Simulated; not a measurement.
Debugging a single point in a Gaussian basis of C2H6S2Si, SMILES [SiH3]SC=CS (the Python package of the program (0.2.0)).

`energy_c2h6s2si.py`
```python
"""Single point of C2H6S2Si."""

import warnings

import dft as az
from ase import Atoms


def main() -> None:
    warnings.simplefilter("ignore", az.DeckWarning)

    atoms = Atoms(["Si", "S", "C", "C", "S", "H", "H", "H", "H", "H", "H"], positions=[
        (-1.8071, 0.9243, 1.4537),
        (0.1734, 0.2809, 1.2833),
        (0.3278, -0.2184, -0.3772),
        (1.6009, -0.6975, -0.8084),
        (1.7339, -1.2241, -2.4629),
        (-2.1148, 1.4424, 2.8283),
        (-2.0303, 2.0875, 0.4883),
        (-2.7256, -0.1333, 1.0826),
        (-0.4815, -0.119, -0.9996),
        (2.3838, -0.7974, -0.1167),
        (3.0049, -1.6024, -2.3508),
    ])
    c2h6s2si = az.Crystal.molecule_from_ase(atoms)

    model = c2h6s2si.calculation()
    model = model.basis(gaussian="def2-SVP")
    model = model.correlation("rpa")
    model = model.basis(500)
    print(model.to_yaml())
    result = model.run(threads=1)
    summary = result.report

    for key in ("converged", "free_energy_ev", "reference_energy_ev", "n_frozen", "n_occupied", "n_virtual"):
        print(f"{key:22s} {summary[key]}")

    parts = summary["correlation"]
    for name in ("random_phase", "coupled_cluster", "perturbative"):
        if name in parts:
            print(f"{name:16s} {parts[name]['energy']['hartree']:12.7f} Ha")
    if "second_order" in parts:
        pair = parts["second_order"]
        print(f"MP2 same spin {pair['same_spin']['hartree']:.7f} Ha, opposite spin {pair['opposite_spin']['hartree']:.7f} Ha")


if __name__ == "__main__":
    main()
```

```console
$ python energy_c2h6s2si.py
crystal:
  periodic: [false, false, false]
  atoms:
    - { symbol: Si, position_ang: [-1.8071, 0.9243, 1.4537] }
    - { symbol: S, position_ang: [0.1734, 0.2809, 1.2833] }
    - { symbol: C, position_ang: [0.3278, -0.2184, -0.3772] }
    - { symbol: C, position_ang: [1.6009, -0.6975, -0.8084] }
    - { symbol: S, position_ang: [1.7339, -1.2241, -2.4629] }
    - { symbol: H, position_ang: [-2.1148, 1.4424, 2.8283] }
    - { symbol: H, position_ang: [-2.0303, 2.0875, 0.4883] }
    - { symbol: H, position_ang: [-2.7256, -0.1333, 1.0826] }
    - { symbol: H, position_ang: [-0.4815, -0.119, -0.9996] }
    - { symbol: H, position_ang: [2.3838, -0.7974, -0.1167] }
    - { symbol: H, position_ang: [3.0049, -1.6024, -2.3508] }
basis:
  ecutwfc: 500.0
  gaussian:
    orbitals: def2-SVP
correlation:
  method: rpa

Traceback (most recent call last):
  File "energy_c2h6s2si.py", line 48, in <module>
    main()
    ~~~~^^
  File "energy_c2h6s2si.py", line 32, in main
    result = model.run(threads=1)
  ...
dft.RefusalError: invalid value for `basis.gaussian`: such a run doesn't read basis.ecutwfc; remove what it names
$ echo $?
1
```
(Library frames cut from the traceback.)

Why does it end like this?

The fault: a plane-wave cutoff beside a Gaussian basis. The correction:

The script, `energy_c2h6s2si.py`:
```python
"""Single point of C2H6S2Si."""

import warnings

import dft as az
from ase import Atoms


def main() -> None:
    warnings.simplefilter("ignore", az.DeckWarning)

    atoms = Atoms(["Si", "S", "C", "C", "S", "H", "H", "H", "H", "H", "H"], positions=[
        (-1.8071, 0.9243, 1.4537),
        (0.1734, 0.2809, 1.2833),
        (0.3278, -0.2184, -0.3772),
        (1.6009, -0.6975, -0.8084),
        (1.7339, -1.2241, -2.4629),
        (-2.1148, 1.4424, 2.8283),
        (-2.0303, 2.0875, 0.4883),
        (-2.7256, -0.1333, 1.0826),
        (-0.4815, -0.119, -0.9996),
        (2.3838, -0.7974, -0.1167),
        (3.0049, -1.6024, -2.3508),
    ])
    c2h6s2si = az.Crystal.molecule_from_ase(atoms)

    model = c2h6s2si.calculation()
    model = model.basis(gaussian="def2-SVP")
    model = model.correlation("rpa")
    print(model.to_yaml())
    result = model.run(threads=1)
    summary = result.report

    for key in ("converged", "free_energy_ev", "reference_energy_ev", "n_frozen", "n_occupied", "n_virtual"):
        print(f"{key:22s} {summary[key]}")

    parts = summary["correlation"]
    for name in ("random_phase", "coupled_cluster", "perturbative"):
        if name in parts:
            print(f"{name:16s} {parts[name]['energy']['hartree']:12.7f} Ha")
    if "second_order" in parts:
        pair = parts["second_order"]
        print(f"MP2 same spin {pair['same_spin']['hartree']:.7f} Ha, opposite spin {pair['opposite_spin']['hartree']:.7f} Ha")


if __name__ == "__main__":
    main()
```

The mended script runs so:

Output of `python energy_c2h6s2si.py`:
```text
crystal:
  periodic: [false, false, false]
  atoms:
    - { symbol: Si, position_ang: [-1.8071, 0.9243, 1.4537] }
    - { symbol: S, position_ang: [0.1734, 0.2809, 1.2833] }
    - { symbol: C, position_ang: [0.3278, -0.2184, -0.3772] }
    - { symbol: C, position_ang: [1.6009, -0.6975, -0.8084] }
    - { symbol: S, position_ang: [1.7339, -1.2241, -2.4629] }
    - { symbol: H, position_ang: [-2.1148, 1.4424, 2.8283] }
    - { symbol: H, position_ang: [-2.0303, 2.0875, 0.4883] }
    - { symbol: H, position_ang: [-2.7256, -0.1333, 1.0826] }
    - { symbol: H, position_ang: [-0.4815, -0.119, -0.9996] }
    - { symbol: H, position_ang: [2.3838, -0.7974, -0.1167] }
    - { symbol: H, position_ang: [3.0049, -1.6024, -2.3508] }
basis:
  gaussian:
    orbitals: def2-SVP
correlation:
  method: rpa

converged              True
free_energy_ev         -31661.277066320403
reference_energy_ev    -31640.962452145777
n_frozen               17
n_occupied             [15, 15]
n_virtual              [80, 80]
random_phase       -0.7465483 Ha
```

Notes:
- Total energies depend on the basis set; only differences at equal settings carry meaning.
- The geometry is a force-field or estimated start, not a minimum of this method, and the basis set is short of its limit.
- Inner cores stay frozen, so this is valence correlation.
- Run time: 6.6 s on 1 thread of Arm Neoverse N1 (shared host), peak memory 0.31 GiB.

(A comment or docstring line of the script was reworded after the run, the code is as it ran; lines on the test bed's own set-up are left out of the output.)
